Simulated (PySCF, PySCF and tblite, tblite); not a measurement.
# C₃H₄FNSe₂: a path driven as rotation about a bond, and NMR exchange

Aim: the barrier and rate of rotation about a bond in C₃H₄FNSe₂ (`N#CC[Se][Se]CF`), and what it does to NMR lines.

Computed with tblite 0.8.0 (tight binding) and PySCF 2.14.0 (DFT, with response routines of our own); each step states its level. Atoms count from 0 throughout.

## (1) The starting structure

11 atoms, charge 0, multiplicity 1; geometry from: force field or distance geometry start.

Bonds of the start (Å): C1–C2 1.45, C2–H7 1.10, C2–H8 1.11, C2–Se3 1.96, C5–F6 1.38, C5–H10 1.11, C5–H9 1.11, N0–C1 1.17, Se3–Se4 2.39, Se4–C5 1.95.

## (2) GFN2-xTB relaxation, start minimum

The job: settings as JSON, then the geometry in Å.

```
{"job": {"xc": "GFN2-xTB", "basis": "xTB", "kind": "relax"}, "charge": 0, "multiplicity": 1}
N      3.702700    -0.685800    -1.006200
C      2.720000    -0.269100    -0.533100
C      1.509000     0.240000     0.090000
Se     0.237200     0.737000    -1.321300
Se    -1.362300     1.471200     0.300800
C     -2.306400    -0.232100     0.244600
F     -1.512600    -1.216200     0.801600
H      1.065300    -0.532900     0.743000
H      1.748900     1.135500     0.696400
H     -3.245300    -0.144400     0.834300
H     -2.551000    -0.500500    -0.802700
```

Started as:

```console
OMP_NUM_THREADS=1 python ens_run.py task.json out
```

This one command runs the whole study; its stages follow in the order run.

Output:

```text
step      E/eV     max force
  0    -610.37029    2.996
  1    -610.27126    8.629
  2    -610.49362    0.647
  3    -610.51228    0.463
  4    -610.52954    0.230
  5    -610.53404    0.247
  6    -610.54233    0.278
  7    -610.54760    0.236
  8    -610.55577    0.212
  9    -610.56112    0.166
 10    -610.56568    0.194
 11    -610.56998    0.197
 12    -610.57519    0.214
 13    -610.57925    0.148
 14    -610.58111    0.101
 15    -610.58201    0.082
 16    -610.58279    0.078
 17    -610.58334    0.066
 18    -610.58359    0.027
 19    -610.58369    0.025
 20    -610.58375    0.020
 21    -610.58382    0.024
 22    -610.58391    0.024
 23    -610.58400    0.029
 24    -610.58412    0.037
 25    -610.58427    0.039
 26    -610.58443    0.044
 27    -610.58460    0.037
 28    -610.58474    0.039
 29    -610.58489    0.046
 30    -610.58502    0.038
 31    -610.58511    0.023
 32    -610.58518    0.021
 33    -610.58527    0.035
 34    -610.58542    0.057
 35    -610.58564    0.066
 36    -610.58588    0.047
 37    -610.58609    0.048
 38    -610.58627    0.055
 39    -610.58646    0.052
 40    -610.58662    0.049
 41    -610.58671    0.026
 42    -610.58677    0.020
 43    -610.58683    0.024
 44    -610.58692    0.035
 45    -610.58703    0.036
 46    -610.58715    0.031
 47    -610.58725    0.029
 48    -610.58735    0.031
 49    -610.58745    0.039
 50    -610.58753    0.031
 51    -610.58759    0.019
 52    -610.58765    0.024
 53    -610.58771    0.022
 54    -610.58775    0.020
 55    -610.58779    0.018
 56    -610.58782    0.020
 57    -610.58785    0.017
 58    -610.58788    0.012
 59    -610.58789    0.007
 60    -610.58790    0.006
 61    -610.58790    0.007
 62    -610.58791    0.010
 63    -610.58792    0.008
 64    -610.58792    0.012
 65    -610.58792    0.021
 66    -610.58793    0.004
 67    -610.58793    0.006
 68    -610.58793    0.015
 69    -610.58794    0.016
 70    -610.58794    0.010
 71    -610.58795    0.009
 72    -610.58797    0.019
 73    -610.58799    0.033
 74    -610.58803    0.035
 75    -610.58806    0.023
 76    -610.58808    0.016
 77    -610.58811    0.021
 78    -610.58814    0.030
 79    -610.58815    0.022
 80    -610.58817    0.010
 81    -610.58818    0.009
 82    -610.58818    0.015
 83    -610.58819    0.011
 84    -610.58819    0.003
 85    -610.58819    0.003
```

Relaxing gained 0.218 eV and moved the atoms by 0.16 Å on average (rms).

## (3) Relaxed scan, rotation

The job: settings as JSON, then the geometry in Å.

```
{"job": {"xc": "GFN2-xTB", "basis": "xTB", "coordinate": [["t", [2, 3, 4, 5], 1.0]], "kind": "drive"}, "charge": 0, "multiplicity": 1}
N      3.721683    -0.596902    -1.063431
C      2.764266    -0.246988    -0.545320
C      1.565209     0.188823     0.097358
Se     0.284936     0.925239    -1.277292
Se    -1.428487     1.505569     0.119403
C     -2.355943    -0.244858     0.264621
F     -1.601947    -1.097102     1.004152
H      1.072762    -0.649934     0.593729
H      1.779188     0.988839     0.808854
H     -3.308651    -0.090535     0.774814
H     -2.487591    -0.679482    -0.729491
```

Output:

```text
point  coordinate     E/eV
  0    -69.500     -610.56282
  1    -54.800     -610.49768
  2    -39.900     -610.40776
  3    -24.800     -610.32443
  4     -9.400     -610.25745
  5      6.000     -610.23560
  6     21.400     -610.27156
  7     36.600     -610.33550
  8     51.500     -610.40602
  9     66.300     -610.45993
 10     81.100     -610.48950
 11     95.800     -610.49042
```

The highest point is number 5, 7.5 kcal/mol above the first.

## (4) Nudged elastic band, leg 1

Changed since step 3:

```diff
@@ -1,2 +1,2 @@
-{"job": {"xc": "GFN2-xTB", "basis": "xTB", "coordinate": [["t", [2, 3, 4, 5], 1.0]], "kind": "drive"}, "charge": 0, "multiplicity": 1}
+{"job": {"xc": "GFN2-xTB", "basis": "xTB", "kind": "neb"}, "charge": 0, "multiplicity": 1}
 N      3.721683    -0.596902    -1.063431
```

Output:

```text
image   E - E0 / eV
  0       0.0000
  1       0.0755
  2       0.3376
  3       0.2208
  4       0.1103
  5       0.0763
  6       0.0675
```

The highest point is number 2, 7.8 kcal/mol above the first.

## (5) Saddle search, leg 1

The job: settings as JSON, then the geometry in Å.

```
{"job": {"xc": "GFN2-xTB", "basis": "xTB", "kind": "saddle"}, "charge": 0, "multiplicity": 1}
N      3.749221    -0.251984    -0.636424
C      2.624407    -0.193677    -0.442889
C      1.212240    -0.126419    -0.211274
Se     0.538486     1.541682    -1.097233
Se    -1.738201     1.585370    -0.452363
C     -2.013483    -0.137134     0.468394
F     -1.326870    -0.171650     1.638193
H      0.723356    -0.984939    -0.678456
H      1.005706    -0.085262     0.860359
H     -3.081867    -0.189159     0.692738
H     -1.692993    -0.986829    -0.141045
```

Output:

```text
step      E/eV     max force
  0    -610.25055   0.0620
  1    -610.24140   0.1287
  2    -610.24775   0.0570
  3    -610.24372   0.0713
  4    -610.24134   0.0768
  5    -610.24088   0.2470
  6    -610.24177   0.0020
lowest wavenumbers (cm-1): -69.7 47.3 83.7 90.5 154.4 166.2
```

Point group C1; 1 imaginary mode, 70i cm⁻¹, carried by Se3, Se4, C2, F6. Steps downhill from it reached both ends.

## (6) Shieldings, start: PBE/pcSseg-1

The job: settings as JSON, then the geometry in Å.

```
{"job": {"kind": "nmr", "xc": "PBE", "basis": "pcSseg-1", "pop": false}, "charge": 0, "multiplicity": 1}
N      3.721683    -0.596902    -1.063431
C      2.764266    -0.246988    -0.545320
C      1.565209     0.188823     0.097358
Se     0.284936     0.925239    -1.277292
Se    -1.428487     1.505569     0.119403
C     -2.355943    -0.244858     0.264621
F     -1.601947    -1.097102     1.004152
H      1.072762    -0.649934     0.593729
H      1.779188     0.988839     0.808854
H     -3.308651    -0.090535     0.774814
H     -2.487591    -0.679482    -0.729491
```

Output:

```text
coarse grid: 50512 points
cycle   1  E = -5072.7701114928  dE = -1.237e+00  |g| = 1.290e+00  |ddm| = 3.533e+00
cycle   2  E = -5072.4133275228  dE =  3.568e-01  |g| = 1.641e+00  |ddm| = 1.827e+00
cycle   3  E = -5072.6650955910  dE = -2.518e-01  |g| = 9.851e-01  |ddm| = 1.883e+00
cycle   4  E = -5072.8598356864  dE = -1.947e-01  |g| = 2.664e-01  |ddm| = 6.905e-01
cycle   5  E = -5072.8703139510  dE = -1.048e-02  |g| = 1.185e-01  |ddm| = 3.021e-01
cycle   6  E = -5072.8732392393  dE = -2.925e-03  |g| = 2.099e-02  |ddm| = 1.095e-01
cycle   7  E = -5072.8733117560  dE = -7.252e-05  |g| = 1.010e-02  |ddm| = 3.578e-02
cycle   8  E = -5072.8733355528  dE = -2.380e-05  |g| = 2.234e-03  |ddm| = 1.455e-02
cycle   9  E = -5072.8733368806  dE = -1.328e-06  |g| = 6.078e-04  |ddm| = 3.448e-03
final grid: 103856 points
cycle  10  E = -5072.8732992085  dE =  2.676e-07  |g| = 1.290e-03  |ddm| = 2.444e-03
cycle  11  E = -5072.8732972907  dE =  1.918e-06  |g| = 3.092e-03  |ddm| = 4.162e-03
cycle  12  E = -5072.8732995482  dE = -2.257e-06  |g| = 6.152e-04  |ddm| = 2.888e-03
cycle  13  E = -5072.8732996291  dE = -8.096e-08  |g| = 1.010e-04  |ddm| = 4.591e-04
cycle  14  E = -5072.8732996318  dE = -2.614e-09  |g| = 1.159e-05  |ddm| = 1.183e-04
cycle  15  E = -5072.8732996318  dE = -3.820e-11  |g| = 3.893e-06  |ddm| = 1.710e-05
converged SCF energy = -5072.8732996318

GIAO shielding tensors (ppm)
atom      isotropic    diamagn.    paramagn.     s11        s22        s33       span
  0 N      -38.616     339.818    -378.434   -204.833   -195.631    284.615    489.448
  1 C       66.995     257.111    -190.115    -47.357    -43.978    292.321    339.678
  2 C      154.853     248.294     -93.440    120.771    160.124    183.664     62.893
  3 Se    1226.268    2996.317   -1770.049    884.735   1144.250   1649.819    765.084
  4 Se    1177.821    2997.733   -1819.912   1012.330   1025.053   1496.080    483.751
  5 C       71.582     239.697    -168.115     24.516     80.090    110.140     85.624
  6 F      366.817     477.052    -110.235    307.652    335.527    457.273    149.621
  7 H       27.927      29.404      -1.477     21.019     29.738     33.024     12.005
  8 H       28.175      27.316       0.858     22.736     27.998     33.791     11.055
  9 H       25.143      26.462      -1.318     19.562     25.150     30.718     11.156
 10 H       25.362      27.640      -2.278     18.824     26.447     30.813     11.989
```

Run time: 33 s. Hardware: 1 thread of Intel Xeon Platinum 8488C, shared host; peak memory 0.72 GiB.

In short: HOMO -6.16 eV, LUMO -2.58 eV; dipole 4.45 D.

## (7) Shieldings, saddle of leg 1: PBE/pcSseg-1

The job: settings as JSON, then the geometry in Å.

```
{"job": {"kind": "nmr", "xc": "PBE", "basis": "pcSseg-1", "pop": false}, "charge": 0, "multiplicity": 1}
N      3.739763    -0.271667    -0.560771
C      2.606660    -0.204296    -0.429448
C      1.185736    -0.133653    -0.262687
Se     0.552077     1.606144    -1.028998
Se    -1.763939     1.541492    -0.527855
C     -1.982354    -0.130442     0.498291
F     -1.320350    -0.081938     1.680434
H      0.711799    -0.953904    -0.807271
H      0.937157    -0.160317     0.800504
H     -3.052288    -0.218597     0.702886
H     -1.614259    -0.992823    -0.065084
```

Output:

```text
coarse grid: 50512 points
cycle   1  E = -5072.7534780943  dE = -1.259e+00  |g| = 1.282e+00  |ddm| = 3.547e+00
cycle   2  E = -5072.3899801556  dE =  3.635e-01  |g| = 1.643e+00  |ddm| = 1.861e+00
cycle   3  E = -5072.6356145464  dE = -2.456e-01  |g| = 1.015e+00  |ddm| = 1.915e+00
cycle   4  E = -5072.8442169516  dE = -2.086e-01  |g| = 2.528e-01  |ddm| = 6.990e-01
cycle   5  E = -5072.8528667236  dE = -8.650e-03  |g| = 1.212e-01  |ddm| = 2.698e-01
cycle   6  E = -5072.8558107120  dE = -2.944e-03  |g| = 2.044e-02  |ddm| = 1.012e-01
cycle   7  E = -5072.8558779806  dE = -6.727e-05  |g| = 9.777e-03  |ddm| = 3.095e-02
cycle   8  E = -5072.8558987606  dE = -2.078e-05  |g| = 2.040e-03  |ddm| = 1.189e-02
cycle   9  E = -5072.8558997625  dE = -1.002e-06  |g| = 5.098e-04  |ddm| = 3.155e-03
final grid: 103856 points
cycle  10  E = -5072.8559174259  dE =  1.736e-07  |g| = 1.029e-03  |ddm| = 2.458e-03
cycle  11  E = -5072.8559161800  dE =  1.246e-06  |g| = 2.468e-03  |ddm| = 3.851e-03
cycle  12  E = -5072.8559176631  dE = -1.483e-06  |g| = 5.218e-04  |ddm| = 2.534e-03
cycle  13  E = -5072.8559177247  dE = -6.160e-08  |g| = 1.096e-04  |ddm| = 4.536e-04
cycle  14  E = -5072.8559177274  dE = -2.665e-09  |g| = 1.312e-05  |ddm| = 1.096e-04
cycle  15  E = -5072.8559177274  dE = -2.547e-11  |g| = 1.741e-06  |ddm| = 1.280e-05
converged SCF energy = -5072.8559177274

GIAO shielding tensors (ppm)
atom      isotropic    diamagn.    paramagn.     s11        s22        s33       span
  0 N      -44.805     339.647    -384.451   -219.318   -197.328    282.232    501.550
  1 C       67.706     256.248    -188.541    -47.104    -42.672    292.896    340.000
  2 C      166.754     248.333     -81.580    147.373    174.491    178.398     31.025
  3 Se    1281.327    2994.186   -1712.858   1118.308   1153.311   1572.363    454.055
  4 Se    1262.847    2995.260   -1732.412   1031.632   1241.171   1515.739    484.107
  5 C       81.534     241.913    -160.378     18.474     85.323    140.805    122.332
  6 F      355.972     475.339    -119.367    287.106    333.242    447.569    160.462
  7 H       27.893      28.972      -1.079     21.521     27.753     34.405     12.883
  8 H       27.745      29.203      -1.458     20.182     29.093     33.961     13.779
  9 H       25.165      26.036      -0.871     18.639     25.537     31.317     12.678
 10 H       25.011      29.023      -4.011     19.740     24.941     30.353     10.613
```

Run time: 41 s. Hardware: 1 thread of Intel Xeon Platinum 8488C, shared host; peak memory 0.76 GiB.

This run: HOMO -5.22 eV, LUMO -2.97 eV; dipole 4.50 D.

Orbitals, density, ELF and potential are computed afterwards from the orbital file.

Frontier orbitals at PBE/pcSseg-1, with the share of their density that lies nearest to each atom:

| orbital | energy (eV) | lies on |
| --- | --- | --- |
| HOMO | -5.22 | Se3, Se4 about 45 % each |
| LUMO | -2.97 | Se3, Se4 about 41 % each |

ELF in a plane through or near 7 of the atoms.

Ten even steps from '0' (0.00) to '9' (1.00):
```
0000000000000000000000000000
0000000000000000000000000000
0000000000000000000000000000
0000000000000000000000000000
0000000000000000000000000000
0000001000000000000000000000
0001333221011000000000000000
0015775553145300011147300000
0058987847568600242899910000
0069934467316500335899920000
0058987728516400464799700000
0026776765588412577422000000
0001232200432255242410000000
0000000001446466233541000000
0000000003637466252752000000
0000000004752343547852000000
0000000003787511467631000000
0000000000233100012200000000
0000000000000000000000000000
0000000000000000000000000000
```
The map spans 12.8 Å across and 8.9 Å up, centred on the molecule. Atoms in the plane (x, y in Å): N0 (-3.8, 0.2), C1 (-2.6, 0.2), C2 (-1.2, 0.1), Se3 (-0.7, -1.9), Se4 (1.7, -1.7), C5 (2.0, 0.2), H9 (3.1, 0.3).

On the surface of density 0.002 e/bohr³ the electrostatic potential runs from -1.57 V near N0 to 1.77 V near H7.

## (8) Shieldings, end: PBE/pcSseg-1

The job: settings as JSON, then the geometry in Å.

```
{"job": {"kind": "nmr", "xc": "PBE", "basis": "pcSseg-1", "pop": false}, "charge": 0, "multiplicity": 1}
N      4.028714    -0.084644    -0.310910
C      2.907075    -0.182509    -0.509587
C      1.504411    -0.306511    -0.752945
Se     0.549708     1.356481    -0.108332
Se    -1.564823     0.833404    -0.799121
C     -2.324731     0.046916     0.861718
F     -2.654729     1.026322     1.732161
H      1.309144    -0.400766    -1.822667
H      1.101031    -1.163446    -0.209640
H     -3.231848    -0.497924     0.589230
H     -1.586823    -0.603048     1.340149
```

Output:

```text
coarse grid: 50512 points
cycle   1  E = -5072.7642820950  dE = -1.233e+00  |g| = 1.294e+00  |ddm| = 3.526e+00
cycle   2  E = -5072.3835402011  dE =  3.807e-01  |g| = 1.680e+00  |ddm| = 1.883e+00
cycle   3  E = -5072.6569441797  dE = -2.734e-01  |g| = 9.980e-01  |ddm| = 1.927e+00
cycle   4  E = -5072.8564873697  dE = -1.995e-01  |g| = 2.707e-01  |ddm| = 7.029e-01
cycle   5  E = -5072.8674871679  dE = -1.100e-02  |g| = 1.173e-01  |ddm| = 2.984e-01
cycle   6  E = -5072.8702482763  dE = -2.761e-03  |g| = 2.193e-02  |ddm| = 1.036e-01
cycle   7  E = -5072.8703243444  dE = -7.607e-05  |g| = 1.085e-02  |ddm| = 3.880e-02
cycle   8  E = -5072.8703532423  dE = -2.890e-05  |g| = 2.039e-03  |ddm| = 1.567e-02
cycle   9  E = -5072.8703543458  dE = -1.104e-06  |g| = 5.529e-04  |ddm| = 3.148e-03
final grid: 103856 points
cycle  10  E = -5072.8703121004  dE =  2.124e-07  |g| = 1.184e-03  |ddm| = 2.287e-03
cycle  11  E = -5072.8703104656  dE =  1.635e-06  |g| = 2.873e-03  |ddm| = 3.573e-03
cycle  12  E = -5072.8703123758  dE = -1.910e-06  |g| = 5.846e-04  |ddm| = 2.491e-03
cycle  13  E = -5072.8703124499  dE = -7.406e-08  |g| = 8.478e-05  |ddm| = 4.316e-04
cycle  14  E = -5072.8703124517  dE = -1.822e-09  |g| = 1.030e-05  |ddm| = 9.832e-05
cycle  15  E = -5072.8703124517  dE = -4.093e-11  |g| = 4.824e-06  |ddm| = 1.774e-05
converged SCF energy = -5072.8703124517

GIAO shielding tensors (ppm)
atom      isotropic    diamagn.    paramagn.     s11        s22        s33       span
  0 N      -38.636     339.566    -378.201   -203.901   -197.824    285.818    489.718
  1 C       67.397     256.828    -189.431    -46.880    -43.143    292.212    339.092
  2 C      155.864     248.160     -92.296    119.697    162.475    185.421     65.724
  3 Se    1223.237    2996.382   -1773.145    898.890   1134.283   1636.537    737.647
  4 Se    1168.600    2997.091   -1828.491    962.374   1055.771   1487.656    525.282
  5 C       74.231     243.055    -168.824     30.486     81.447    110.760     80.274
  6 F      360.008     468.783    -108.775    298.989    330.949    450.087    151.098
  7 H       28.259      27.279       0.980     22.511     28.371     33.894     11.382
  8 H       28.214      29.265      -1.051     22.418     28.692     33.533     11.115
  9 H       25.204      27.440      -2.236     19.529     25.628     30.456     10.926
 10 H       25.532      29.100      -3.568     18.971     27.527     30.099     11.128
```

It took 33 s on 1 thread of Intel Xeon Platinum 8488C, shared host; peak memory 0.77 GiB.

Key values: HOMO -6.19 eV, LUMO -2.60 eV; dipole 4.24 D.

## (9) Barriers, rates and exchange

The job: settings as JSON, then the geometry in Å.

```
{"job": {"smiles": "N#CC[Se][Se]CF", "charge": 0, "mult": 1, "motion": "rotation", "what": "dichalcogenide", "atoms": [3, 4], "drives": [{"terms": [["t", [2, 3, 4, 5], 1.0]], "by": 180, "n": 12}], "study": "path", "level": {"kind": "nmr", "xc": "PBE", "basis": "pcSseg-1"}, "fields": [90, 250, 900], "first": 4, "seed": 5, "kind": "path"}, "charge": 0, "multiplicity": 1}
N      3.721683    -0.596902    -1.063431
C      2.764266    -0.246988    -0.545320
C      1.565209     0.188823     0.097358
Se     0.284936     0.925239    -1.277292
Se    -1.428487     1.505569     0.119403
C     -2.355943    -0.244858     0.264621
F     -1.601947    -1.097102     1.004152
H      1.072762    -0.649934     0.593729
H      1.779188     0.988839     0.808854
H     -3.308651    -0.090535     0.774814
H     -2.487591    -0.679482    -0.729491
```

Output:

```text
stationary points (kcal/mol above the start)
  n  kind          group   xTB      DFT    lowest mode
  0  minimum      C1       0.00     0.00      23.0
  1  saddle       C1       7.99    10.69     -69.7
  2  minimum      C1       1.56     2.03      14.7

GFN2-xTB energies: T/K, barrier G, reaction G (kcal/mol), k forward, k back (1/s)
 150.00     8.31     1.32       2.41        204
 200.00     8.46     1.27    2.4e+03   5.91e+04
 250.00     8.61     1.23   1.55e+05   1.83e+06
 298.15     8.77     1.18   2.33e+06   1.71e+07
 350.00     8.94     1.13   1.91e+07    9.7e+07
 400.00     9.12     1.09   8.71e+07   3.42e+08
 500.00     9.48     1.00   7.47e+08   2.04e+09

PBE/pcSseg-1 + D3(BJ) energies: T/K, barrier G, reaction G (kcal/mol), k forward, k back (1/s)
 150.00    11.02     1.79   0.000276      0.113
 200.00    11.16     1.74       2.65        214
 250.00    11.31     1.70        670   2.03e+04
 298.15    11.47     1.65   2.43e+04   3.93e+05
 350.00    11.65     1.60    3.9e+05    3.9e+06
 400.00    11.82     1.56    2.9e+06   2.06e+07
 500.00    12.19     1.47   4.91e+07   2.15e+08
```

Barriers by level (kcal/mol; entropies in cal/(mol K)). Zero-point and thermal terms come from xTB in every row. ΔG‡ leaves symmetry out; the rate counts one path; effective ΔG‡, where given, is the barrier that would give that rate by Eyring's equation alone:

| level | ΔE‡ | with zero-point | ΔH‡ | ΔS‡ | ΔG‡ (298 K) | ΔE of reaction | k at 298 K (1/s) | effective ΔG‡ |
| --- | --- | --- | --- | --- | --- | --- | --- | --- |
| GFN2-xTB | 7.99 | 8.02 | 7.41 | -4.5 | 8.77 | 1.56 | 2.3e+06 | 8.77 |
| PBE/pcSseg-1 + D3(BJ) | 10.69 | 10.72 | 10.11 | -4.5 | 11.47 | 2.03 | 2.4e+04 | 11.47 |

Sites that the driver pairs across this motion, and where their lines would merge (no couplings; faster rotations or exchange between molecules can average them sooner):

| nucleus | sites: shielding (ppm) | proton frequency (MHz) | spread (Hz) | coalescence (K) | lines at 298 K |
| --- | --- | --- | --- | --- | --- |
| 19F | F6: 366.8; F6 (end): 360.0 | 900 | 5768 | not given | – |
| 77Se | Se4: 1178; Se4 (end): 1169 | 900 | 1590 | not given | – |
| 13C | C5: 71.6; C5 (end): 74.2 | 900 | 600 | not given | – |
| 77Se | Se3: 1226; Se3 (end): 1223 | 900 | 523 | not given | – |
| 1H | H7: 27.93; H7 (end): 28.26 | 900 | 299 | not given | – |
| 13C | C2: 154.9; C2 (end): 155.9 | 900 | 229 | not given | – |
| 1H | H10: 25.36; H10 (end): 25.53 | 900 | 154 | not given | – |
| 13C | C1: 67.0; C1 (end): 67.4 | 900 | 91 | not given | – |

A dash: the driver gave no coalescence for this row (it judged the minor form too scarce).

Rows that set an atom against itself at the end compare its shielding in the two forms.

(Continued in part 2 of 2.)
